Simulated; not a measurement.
# GeH3 (SMILES [GeH3]): U-revPBE/STO-3G

Aim: the electronic atomisation energy of GeH3 at U-revPBE/STO-3G, from 3 runs. 

The calculation is run with an electronic-structure code.

27 further runs of the same task are left out: 1 that didn't finish, 26 set aside as unsound or not needed.

## (1) The molecule

The species is GeH3 (4 atoms), meant as a doublet with charge 0. SMILES: `[GeH3]`. Geometry: relaxed at PBE0-D4/def2-TZVP.

Bond lengths: Ge1–H2 1.539 Å, Ge1–H3 1.539 Å, Ge1–H4 1.539 Å. Angles: H2–Ge1–H3 111.1°, H2–Ge1–H4 111.1°, H3–Ge1–H4 111.1°.

## (2) The energy at U-revPBE/STO-3G

The input, molecule.yaml:

```yaml
crystal:
  periodic: [false, false, false]
  atoms:
    - {symbol: Ge, position_ang: [0.214600, -0.125900, -0.249400]}
    - {symbol: H, position_ang: [1.055000, 0.109600, 1.018300]}
    - {symbol: H, position_ang: [-0.882800, -1.175900, -0.000100]}
    - {symbol: H, position_ang: [-0.386800, 1.192200, -0.768800]}
basis:
  gaussian:
    orbitals: STO-3G
hamiltonian:
  xc: {name: revPBE}
accuracy: high
magnetization:
  spin_polarized: true
  initial_magnetization: 1
```

Run with:

```console
$ dft run molecule.yaml --threads 1 --pin off --max-ram 2610MiB --events-out events.jsonl --progress --plain --runs-dir runs
```

The program printed:

```text
Warning: RAYON_NUM_THREADS=1 ignored (pool sized by the plan → 1); use --threads N
Functional definition: revPBE
  name "revPBE"
  parameter kappa = 1.245
  parameter beta = 0.06672455060314922
  exchange = pbe_x(kappa = kappa, mu = beta*pi^2/3)
  correlation = pbe_c(beta = beta)
263 factors; integrals over basis functions are off by at most 1.2e-8 eV
mean field evaluation 1: about -55848.4304 eV, gradient 1.2e2 eV
mean field evaluation 2: about -55891.6176 eV, gradient 4.1e1 eV
mean field evaluation 4: about -55908.2063 eV, gradient 3.2e0 eV
mean field evaluation 8: about -55908.2997 eV, gradient 1.1e-1 eV
mean field evaluation 16: about -55908.2998 eV, gradient 1.3e-6 eV
mean field -55908.29980959 eV, -2054.5921219957 hartree, gradient 7.3e-8 eV, S^2 0.751570; 0 other end points of the search recorded, 0 dependent functions left out
reference -55908.29981165 eV, -2054.5921220715 hartree; 18, 17 occupied and 3, 4 virtual orbitals, 263 factors
Total energy: -55908.29981165 eV, -2054.5921220715 hartree
```

Run time: 1.4 s. Hardware: 1 thread of Arm Neoverse V1, shared host; peak memory 0.11 GiB.

## (3) The Ge atom

The input, input.yaml:

```yaml
crystal:
  periodic: [false, false, false]
  atoms:
    - {symbol: Ge, position_ang: [0.000000, 0.000000, 0.000000]}
basis:
  gaussian:
    orbitals: STO-3G
accuracy: high
hamiltonian:
  xc: {name: revPBE}
magnetization:
  spin_polarized: true
  initial_magnetization: 2
```

Run the same way, it converges to -2052.67318 Eh (log not shown).

## (4) The H atom at the same level

The input, job.yaml:

```yaml
crystal:
  periodic: [false, false, false]
  atoms:
    - {symbol: H, position_ang: [0.000000, 0.000000, 0.000000]}
basis:
  gaussian:
    orbitals: STO-3G
accuracy: high
magnetization:
  spin_polarized: true
  initial_magnetization: 1
total_charge: 0
hamiltonian:
  xc: {name: revPBE}
```

Run the same way, it converges to -0.47010 Eh (log not shown).

## (5) What came out

Level: U-revPBE/STO-3G.

| quantity | value |
| --- | --- |
| molecule: total energy | -2054.59212 Eh |
| molecule: ⟨S²⟩ | 0.752 |
| Ge atom: total energy | -2052.67318 Eh |
| Ge atom: ⟨S²⟩ | 2.285 |
| H atom: total energy | -0.47010 Eh |
| H atom: ⟨S²⟩ | 0.750 |
| electronic atomisation energy | 13.841 eV |

In words: Taking the molecule apart into free atoms costs 13.84 eV (1335 kJ/mol), before zero-point energy and without spin-orbit coupling. In a minimal basis such a difference can be off by several eV, whatever the method. ⟨S²⟩ (Ge atom) is 2.28 where a pure triplet has 2.00: the reference is spin-contaminated.
